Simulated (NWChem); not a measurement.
**What each level costs for imidazole (C3H4N2)**

```xyz
9

C      0.8914     0.7617     0.0000
C      0.9839    -0.6129     0.0000
N     -0.3200    -1.0584     0.0000
C     -1.1249     0.0466     0.0000
N     -0.4237     1.1565     0.0000
H      1.7070     1.4842     0.0000
H      1.8322    -1.2927     0.0000
H     -0.6227    -2.0250     0.0000
H     -2.2130    -0.0265     0.0000
```
Charge 0, spin multiplicity 1.

The numbers come from NWChem runs, not from measurements. All single points use one geometry, from B3LYP/def2-SVP, a minimum by its harmonic frequencies.

Basis set: def2-SVP (90 functions). Each entry is one whole single-point run; the coupled-cluster runs use the TCE module, and the SCF and DFT modules converge to different thresholds.

The correlated methods keep 5 core orbitals frozen. B3LYP has NWChem's definition, with VWN1-RPA local correlation. GW and range-separated runs recompute their integrals, the others keep them in memory, which bears on the times.

### Question
Roughly how much processor time does each of these take, relative to RHF: MP2, B2PLYP, PBE, B3LYP, LC-wPBE (omega 0.3 per bohr), CR-CCSD(T)?

### Answer
B3LYP about the same, within a factor of 3; PBE about the same, within a factor of 3; MP2 about the same, within a factor of 3; B2PLYP about the same, within a factor of 3; LC-wPBE (omega 0.3 per bohr) about 20; CR-CCSD(T) about 60 (rough ratios from shared machines).
